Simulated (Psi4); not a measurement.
# GeSiH4O (SMILES [SiH3][O][GeH]), step by step, part 2 of 3

Psi4 1.11. Earlier steps stand in the parts before.

## 4. The doublet cation: a geometry optimisation at UPBE0/def2-TZVPD (density fitting) (run 3)

geh4osi.py

```python
import psi4

psi4.set_memory('1600 MB')
psi4.set_num_threads(1)
psi4.core.set_output_file('output.dat', False)

geom = psi4.geometry("""
1 2
Si
O 1 1.64386
Ge 2 1.789957 1 134.09336
H 1 1.490255 2 110.7836 3 -0.08153
H 1 1.485221 4 109.09371 2 120.2965
H 1 1.485231 5 109.35434 4 -119.23929
H 3 1.604273 2 93.58237 1 -179.98538
symmetry c1
""")

psi4.set_options({
    'basis': 'def2-TZVPD',
    'reference': 'uks',
    'geom_maxiter': 50,
})

E = psi4.optimize("pbe0")
print(f'total energy {E:.8f} hartree = {E * 27.211386:.5f} eV')
print(geom.to_string(dtype='xyz', units='Angstrom'))
```

Started as:

```
$ python geh4osi.py
```

output.dat:

```text
gradient() will perform analytic gradient computation.

   => Loading Basis Set <=

    Name: DEF2-TZVPD
    Role: ORBITAL
    Keyword: BASIS

         ---------------------------------------------------------
                                   SCF
                              UKS Reference
                        1 Threads,   1525 MiB Core
         ---------------------------------------------------------

  ==> Geometry <==

    Molecular point group: c1
    Full point group: C1

    Geometry (in Angstrom), charge = 1, multiplicity = 2:

       Center              X                  Y                   Z               Mass
    ------------   -----------------  -----------------  -----------------  -----------------
         SI           0.000003221389     0.781284827517    -1.988938917094    27.976926534650
         O            0.000003221389     0.781284827517    -0.345078917094    15.994914619570
         GE           0.000003221389    -0.504274716084     0.900426089602    73.921177761000
         H            0.001985812177    -0.611993818218    -2.517740060905     1.007825032230
         H            1.210826823013     1.488469720610    -2.478507248967     1.007825032230
         H           -1.212784129282     1.485033912405    -2.478627788658     1.007825032230
         H           -0.000405336470     0.537851188153     2.120124942323     1.007825032230

  Running in c1 symmetry.

  Rotational constants: A =      1.23133  B =      0.07059  C =      0.06837 [cm^-1]
  Rotational constants: A =  36914.38095  B =   2116.28873  C =   2049.59481 [MHz]
  Nuclear repulsion =  234.855797068801763

  Charge       = 1
  Multiplicity = 2
  Electrons    = 57
  Nalpha       = 29
  Nbeta        = 28

  ==> Algorithm <==

  SCF Algorithm Type is DF.
  DIIS enabled.
  MOM disabled.
  Fractional occupation disabled.
  Guess Type is SAD.
  Energy threshold   = 1.00e-08
  Density threshold  = 1.00e-08
  Integral threshold = 1.00e-12

  ==> Primary Basis <==

  Basis Set: DEF2-TZVPD
    Blend: DEF2-TZVPD
    Number of shells: 67
    Number of basis functions: 173
    Number of Cartesian functions: 193
    Spherical Harmonics?: true
    Max angular momentum: 3

  ==> DFT Potential <==

   => LibXC <=

    Version 7.1.2

   => Composite Functional: PBE0 <=

    PBE0 Hyb-GGA Exchange-Correlation Functional

    Deriv               =              1
    GGA                 =           TRUE
    Meta                =          FALSE

    Exchange Hybrid     =           TRUE
    MP2 Hybrid          =          FALSE

   => Exchange Functionals <=

    0.7500   Perdew, Burke & Ernzerhof

   => Exact (HF) Exchange <=

    0.2500               HF

   => Correlation Functionals <=

    1.0000   Perdew, Burke & Ernzerhof

   => LibXC Density Thresholds  <==

    XC_HYB_GGA_XC_PBEH:  1.00E-15

   => Molecular Quadrature <=

    Radial Scheme          =       TREUTLER
    Pruning Scheme         =           NONE
    Nuclear Scheme         =       TREUTLER

    Blocking Scheme        =         OCTREE
    BS radius alpha        =              1
    Pruning alpha          =              1
    Radial Points          =             75
    Spherical Points       =            302
    Total Points           =         152808
    Total Blocks           =           1241
    Max Points             =            256
    Max Functions          =            171
    Weights Tolerance      =       1.00E-15

   => Loading Basis Set <=

    Name: (DEF2-TZVPD AUX)
    Role: JKFIT
    Keyword: DF_BASIS_SCF

  ==> Integral Setup <==

  DFHelper Memory: AOs need 0.128 GiB; user supplied 0.509 GiB.
  SCF_SUBTYPE=INCORE selected. In-core MEM_DF algorithm will be used.
  Using in-core AOs.

  ==> MemDFJK: Density-Fitted J/K Matrices <==

    J tasked:                   Yes
    K tasked:                   Yes
    wK tasked:                   No
    Memory [MiB]:               521
    Algorithm:                 Core
    Schwarz Cutoff:           1E-12
    Mask sparsity (%):       2.5193
    Fitting Condition:        1E-10

   => Auxiliary Basis Set <=

  Basis Set: (DEF2-TZVPD AUX)
    Blend: DEF2-UNIVERSAL-JKFIT
    Number of shells: 147
    Number of basis functions: 543
    Number of Cartesian functions: 699
    Spherical Harmonics?: true
    Max angular momentum: 5

  Cached 100.0% of DFT collocation blocks in 0.609 [GiB].

  Minimum eigenvalue in the overlap matrix is 2.0286806953E-04.
  Reciprocal condition number of the overlap matrix is 2.4236659349E-05.
    Using symmetric orthogonalization.

  ==> Pre-Iterations <==

  SCF Guess: Superposition of Atomic Densities via on-the-fly atomic UHF (no occupation information).

   -------------------------
    Irrep   Nso     Nmo
   -------------------------
     A        173     173
   -------------------------
    Total     173     173
   -------------------------

  ==> Iterations <==

                           Total Energy        Delta E     RMS |[F,P]|

[... 1 line left out ...]
   @DF-UKS iter   1: -2442.12578620056001   -2.17988e+00   1.68320e-02 DIIS/ADIIS
[... 6 lines left out ...]
   @DF-UKS iter   8: -2443.39046095584445   -3.63727e-06   3.08016e-06 DIIS
[... 6 lines left out ...]
  Energy and wave function converged.
[... 58 lines left out ...]
  @DF-UKS Final Energy: -2443.39046161009719
[... 9 lines left out ...]
    Total Energy =                      -2443.3904616100971907
[... 160 lines left out ...]
	   Step    Total Energy     Delta E     Max Force     RMS Force      Max Disp      RMS Disp   ~
[... 150 lines left out ...]
   @DF-UKS iter   3: -2443.40159721047939   -1.74209e-04   9.87656e-05 DIIS
[... 6 lines left out ...]
   @DF-UKS iter  10: -2443.40172366769821   -3.53339e-10   2.08942e-08 DIIS
[... 14 lines left out ...]
   @S   Observed:                5.000000000E-01
[... 16 lines left out ...]
    Empirical Dispersion Energy =           0.0000000000000000
[... 124 lines left out ...]
	                                 ==> Convergence Check <==
[... 124 lines left out ...]
   @DF-UKS iter   1: -2443.40470799262403    3.19186e-02   1.29109e-04 DIIS/ADIIS
[... 6 lines left out ...]
   @DF-UKS iter   8: -2443.40503780975450   -1.48862e-08   1.80951e-07 DIIS
[... 14 lines left out ...]
   @S^2 Observed:                7.574464115E-01
[... 16 lines left out ...]
    Two-Electron Energy =                1263.0669889526234329
[... 29 lines left out ...]
 Dipole Z            :         14.2853324          -13.7480269            0.5373055
[... 218 lines left out ...]
                           Total Energy        Delta E     RMS |[F,P]|
[... 7 lines left out ...]
   @DF-UKS iter   6: -2443.40532841930417   -1.16382e-07   6.94385e-07 DIIS
[... 14 lines left out ...]
   @S^2 Expected:                7.500000000E-01
[... 16 lines left out ...]
    One-Electron Energy =               -3857.2433012380565742
[... 29 lines left out ...]
 Dipole Y            :         -6.1038346            5.7727567           -0.3310780
[... 182 lines left out ...]
    Weights Tolerance      =       1.00E-15
[... 37 lines left out ...]
   @DF-UKS iter   5: -2443.40549250238792   -1.49452e-07   1.44205e-06 DIIS
[... 14 lines left out ...]
   @Spin Contamination Metric:   7.506959599E-03
[... 16 lines left out ...]
    Nuclear Repulsion Energy =            234.8136998814538856
[... 29 lines left out ...]
 Dipole X            :          0.0001029           -0.0001216           -0.0000187
[... 107 lines left out ...]
	  Convergence Criteria     1.00e-06 *    3.00e-04 *             o    1.20e-03 *             o
[... 112 lines left out ...]
   @DF-UKS iter   4: -2443.40569319751467   -4.49675e-06   7.19333e-06 DIIS
[... 6 lines left out ...]
  Energy and wave function converged.
[... 21 lines left out ...]
  @DF-UKS Final Energy: -2443.40569418089899
[... 9 lines left out ...]
    Total Energy =                      -2443.4056941808989905
[... 129 lines left out ...]
	   Step    Total Energy     Delta E     Max Force     RMS Force      Max Disp      RMS Disp
[... 113 lines left out ...]
   @DF-UKS iter   3: -2443.40574264277984   -1.28724e-05   1.32781e-05 DIIS
[... 6 lines left out ...]
   @DF-UKS iter  10: -2443.40574534196867   -1.45519e-11   3.58703e-09 DIIS
[... 15 lines left out ...]
    Final Occupation by Irrep:
[... 15 lines left out ...]
    VV10 Nonlocal Energy =                  0.0000000000000000
[... 125 lines left out ...]
	Measures of convergence in internal coordinates in au.
[... 117 lines left out ...]
   @DF-UKS iter   2: -2443.40575766341681   -3.18619e-06   3.44726e-06 DIIS
[... 6 lines left out ...]
   @DF-UKS iter   9: -2443.40575798711507   -7.27596e-12   4.71425e-09 DIIS
[... 15 lines left out ...]
    Final Occupation by Irrep:
[... 15 lines left out ...]
    VV10 Nonlocal Energy =                  0.0000000000000000
[... 125 lines left out ...]
	Measures of convergence in internal coordinates in au.
[... 106 lines left out ...]
   @DF-UKS iter   2: -2443.40575991659716   -2.31464e-07   4.42714e-06 DIIS
[... 6 lines left out ...]
  Energy and wave function converged.
[... 58 lines left out ...]
  @DF-UKS Final Energy: -2443.40576017352441
[... 9 lines left out ...]
    Total Energy =                      -2443.4057601735244134
[... 1 line left out ...]
  UHF NO Occupations:
  HONO-2 :   27  A 1.9992060
  HONO-1 :   28  A 1.9971888
  HONO-0 :   29  A 1.0000000
  LUNO+0 :   30  A 0.0028112
  LUNO+1 :   31  A 0.0007940
  LUNO+2 :   32  A 0.0001837
  LUNO+3 :   33  A 0.0000304

Computation Completed

Properties will be evaluated at   0.000000,   0.000000,   0.000000 [a0]

Properties computed using the SCF density matrix

 Multipole Moments:

 ------------------------------------------------------------------------------------
     Multipole            Electronic (a.u.)      Nuclear  (a.u.)        Total (a.u.)
 ------------------------------------------------------------------------------------

 L = 1.  Multiply by 2.5417464519 to convert [e a0] to [Debye]
 Dipole X            :          0.0000843           -0.0001013           -0.0000170
 Dipole Y            :         -4.9563753            4.7691141           -0.1872612
 Dipole Z            :         15.4483309          -14.8689171            0.5794137
 Magnitude           :                                                    0.6089228

 ------------------------------------------------------------------------------------

	total time  =         22 seconds =       0.37 minutes

         ------------------------------------------------------------
                                   SCF GRAD
         ------------------------------------------------------------

  ==> Geometry <==

    Molecular point group: c1
    Full point group: C1

    Geometry (in Angstrom), charge = 1, multiplicity = 2:

       Center              X                  Y                   Z               Mass
    ------------   -----------------  -----------------  -----------------  -----------------
         SI           0.000000850905     0.444793445423    -2.216092969082    27.976926534650
         O            0.000000850905     0.444793445423    -0.490511639092    15.994914619570
         GE           0.000000850905    -0.293726562784     1.021150845425    73.921177761000
         H            0.001604937227    -0.975720618725    -2.620307307829     1.007825032230
         H            1.238389849828     1.158510003258    -2.575656338097     1.007825032230
         H           -1.239966854815     1.155722272957    -2.575738718784     1.007825032230
         H           -0.000127469121     0.798989062585     2.175977900661     1.007825032230

  Nuclear repulsion =  234.093288668385355

   => Molecular Quadrature <=

    Radial Scheme          =       TREUTLER
    Pruning Scheme         =           NONE
    Nuclear Scheme         =       TREUTLER

    Blocking Scheme        =         OCTREE
    BS radius alpha        =              1
    Pruning alpha          =              1
    Radial Points          =             75
    Spherical Points       =            302
    Total Points           =         152771
    Total Blocks           =           1214
    Max Points             =            256
    Max Functions          =            167
    Weights Tolerance      =       1.00E-15

  -Total Gradient:
     Atom            X                  Y                   Z
    ------   -----------------  -----------------  -----------------
       1       -0.000000464334     0.000022409793    -0.000148711675
       2        0.000000905938     0.000003779455     0.000060319217
       3       -0.000000465044    -0.000060973835     0.000006425575
       4        0.000000056226    -0.000019096233    -0.000002979337
       5       -0.000001755753    -0.000017370877    -0.000013608867
       6        0.000001683954    -0.000017484609    -0.000013626371
       7        0.000000029982     0.000000327893    -0.000010011490

	total time  =          9 seconds =       0.15 minutes

    			-----------------------------------------

    			 OPTKING 3.0: for geometry optimizations

    			        with contributions from

    			-----------------------------------------

	                            ===> Fragment 1 <==

	 Z (Atomic Numbers)          Masses                          Geom
	      14.000000            27.976927          0.00000161  0.84053779 -4.18780878
	       8.000000            15.994915          0.00000161  0.84053779 -0.92693266
	      32.000000            73.921178          0.00000161 -0.55506276  1.92969543
	       1.000000             1.007825          0.00303289 -1.84384474 -4.95166318
	       1.000000             1.007825          2.34021765  2.18926662 -4.86728507
	       1.000000             1.007825         -2.34319776  2.18399857 -4.86744075
	       1.000000             1.007825         -0.00024088  1.50987051  4.11200229

	 - Coordinate -           - BOHR/RAD -       - ANG/DEG -
	 R(1,2)           =         3.260876           1.725581
	 R(1,4)           =         2.790948           1.476906
	 R(1,5)           =         2.785205           1.473867
[... 14 lines of this table left out ...]
	 D(3,2,1,6)       =         2.091386         119.827572

	        --- Internal Coordinate Step in ANG or DEG, aJ/ANG or AJ/DEG ---
	-------------------------------------------------------------------------------
	           Coordinate      Previous         Force          Change          New
	           ----------      --------        ------          ------        ------
	               R(1,2)       1.72558       -0.00090       -0.00028       1.72530
	               R(1,4)       1.47691       -0.00003       -0.00001       1.47690
	               R(1,5)       1.47387        0.00004        0.00002       1.47389
[... 14 lines of this table left out ...]
	           D(3,2,1,6)     119.82757        0.00000        0.00539     119.83296
	-------------------------------------------------------------------------------

	                                 ==> Convergence Check <==

	Measures of convergence in internal coordinates in au.

	Criteria marked as inactive (o), active & met (*), and active & unmet ( ).

	----------------------------------------------------------------------------------------------
	   Step    Total Energy     Delta E     Max Force     RMS Force      Max Disp      RMS Disp
	----------------------------------------------------------------------------------------------
	  Convergence Criteria     1.00e-06 *    3.00e-04 *             o    1.20e-03 *             o
	----------------------------------------------------------------------------------------------
	     9   -2443.40576017   -2.19e-06      1.09e-04 *    3.09e-05 o    8.36e-04 *    2.62e-04 o  ~
	----------------------------------------------------------------------------------------------

Next Geometry in Ang
	Fragment 1 (Ang)

	   Si   0.0000006048   0.4446374190  -2.2159385311
	    O   0.0000007290   0.4441170832  -0.4906409412
	   Ge   0.0000102021  -0.2935643239   1.0213538977
	    H   0.0016022531  -0.9756190597  -2.6210306386
	    H   1.2383417072   1.1585638439  -2.5753349112
	    H  -1.2399175135   1.1557801865  -2.5754168322
	    H  -0.0001349668   0.7994458992   2.1758297298

    Final optimized geometry and variables:
    Molecular point group: c1
    Full point group: C1

    Geometry (in Angstrom), charge = 1, multiplicity = 2:

    SI
    O             1    1.725581
    GE            2    1.682419      1  153.962261
    H             1    1.476906      2  105.883957      3   -0.064700
    H             1    1.473867      4  113.457952      2  113.576625
    H             1    1.473867      5  114.442433      4 -132.367329
    H             3    1.589859      2  110.545242      1 -179.995061

[set-up sections that repeat, and orbital energies of the middle runs, are left out above]
```

The script printed:

```text
Some dependencies such as QCElemental have not yet finished migration to pydantic v2. If issues are encountered please downgrade pydantic or upgrade QCElemental as appropriate
	Previous geometry is closer to target in internal coordinates, so using that one.

	Best geometry has RMS(Delta(q)) = 2.05e-06

	Previous geometry is closer to target in internal coordinates, so using that one.

	Best geometry has RMS(Delta(q)) = 2.26e-07

Optimizer: Optimization complete!
total energy -2443.40576017 hartree = -66488.45729 eV
7
1 2 GeH4OSi
Si                    0.000000850905     0.444793445423    -2.216092969082
O                     0.000000850905     0.444793445423    -0.490511639092
Ge                    0.000000850905    -0.293726562784     1.021150845425
H                     0.001604937227    -0.975720618725    -2.620307307829
H                     1.238389849828     1.158510003258    -2.575656338097
H                    -1.239966854815     1.155722272957    -2.575738718784
H                    -0.000127469121     0.798989062585     2.175977900661
```

Run time: 5 min. Hardware: 1 thread of Intel Xeon Platinum 8259CL at 2.50GHz (Skylake/Cascade Lake), shared host; peak memory 1.1 GiB.

The path in brief:

```csv
step,energy from the first frame kept (eV),largest force (eV/Å)
0,0.0000,3.5419
1,-0.3065,1.4046
2,-0.3966,0.4863
3,-0.4045,0.2414
4,-0.4090,0.1500
5,-0.4145,0.1389
6,-0.4159,0.0925
7,-0.4162,0.0399
8,-0.4163,0.0077
```

After the run. Bond lengths: Si1–O2 1.726 Å, O2–Ge3 1.682 Å, Si1–H4 1.477 Å, Si1–H5 1.474 Å, Si1–H6 1.474 Å, Ge3–H7 1.590 Å. Angles: Si1–O2–Ge3 154.0°, O2–Si1–H4 105.9°, O2–Si1–H5 104.1°, O2–Si1–H6 104.1°, O2–Ge3–H7 110.5°, H4–Si1–H5 113.5°, H4–Si1–H6 113.5°, H5–Si1–H6 114.4°.

## 5. The doublet anion: a single-point energy at UPBE0/def2-TZVPD (density fitting) (run 4)

geh4osi.xyz

```xyz
7
GeH4OSi
Si    -0.742789     0.651166    -0.297033
O      0.533161    -0.139044     0.373634
Ge     1.261920    -1.756337     0.134430
H     -1.409978    -0.197814    -1.324141
H     -0.262098     1.901731    -0.938052
H     -1.723553     0.988507     0.766082
H      2.401319    -1.517108     1.238165
```

geh4osi.py

```python
import psi4

psi4.set_memory('1600 MB')
psi4.set_num_threads(1)
psi4.core.set_output_file('geh4osi.out', False)

with open('geh4osi.xyz') as f:
    atoms = ''.join(f.readlines()[2:])
m = psi4.geometry('-1 2\n' + atoms + 'symmetry c1')

options = {'basis': 'def2-TZVPD', 'reference': 'uks'}
psi4.set_options(options)

result = psi4.energy("pbe0", molecule=m)
print(f'pbe0 energy: {result:.10f} Eh')
for k, v in sorted(psi4.core.scalar_variables().items()):
    print(f'{k:45s} {v:18.10f}')
```

Started as:

```
$ python geh4osi.py
```

geh4osi.out (excerpt; [...] marks lines left out):

```text
[...]
  Running in c1 symmetry.
[...]
  Nuclear repulsion =  234.855840627673189
[...]
  Multiplicity = 2
[...]
  Nalpha       = 30
  Nbeta        = 29
[...]
    Number of basis functions: 173
[...]
   @DF-UKS iter   1: -2441.93305435164211   -1.98715e+00   1.82947e-02 ADIIS/DIIS
[...]
   @DF-UKS iter  10: -2443.75028413546625   -1.36756e-07   8.62450e-07 DIIS
[...]
   @S^2 Observed:                7.556504535E-01
[...]
  @DF-UKS Final Energy: -2443.75028413546625
   => Energetics <=
    Nuclear Repulsion Energy =            234.8558406276731887
    One-Electron Energy =               -3882.9081739606890551
    Two-Electron Energy =                1287.2247418337260569
    DFT Exchange-Correlation Energy =     -82.9226926361765493
    Empirical Dispersion Energy =           0.0000000000000000
    VV10 Nonlocal Energy =                  0.0000000000000000
    Total Energy =                      -2443.7502841354662451
[...]
```

The script printed:

```text
pbe0 energy: -2443.7502841355 Eh
CURRENT ENERGY                                  -2443.7502841355
CURRENT REFERENCE ENERGY                        -2443.7502841355
DD SOLVATION ENERGY                                 0.0000000000
DFT FUNCTIONAL TOTAL ENERGY                     -2443.7502841355
DFT TOTAL ENERGY                                -2443.7502841355
DFT VV10 ENERGY                                     0.0000000000
DFT XC ENERGY                                     -82.9226926362
GRID ELECTRONS ALPHA                               29.9999985680
GRID ELECTRONS BETA                                28.9999942932
GRID ELECTRONS TOTAL                               58.9999928612
NUCLEAR REPULSION ENERGY                          234.8558406277
ONE-ELECTRON ENERGY                             -3882.9081739607
PCM POLARIZATION ENERGY                             0.0000000000
PE ENERGY                                           0.0000000000
SCF ITERATION ENERGY                            -2443.7502841355
SCF ITERATIONS                                     10.0000000000
SCF TOTAL ENERGY                                -2443.7502841355
TWO-ELECTRON ENERGY                              1287.2247418337
XC GRID RADIAL POINTS                              75.0000000000
XC GRID SPHERICAL POINTS                          302.0000000000
XC GRID TOTAL POINTS                           152807.0000000000
```

It took 28 s on 1 thread of Intel Xeon Platinum 8259CL at 2.50GHz (Skylake/Cascade Lake), shared host; peak memory 0.97 GiB.

(Continued in part 3 of 3.)
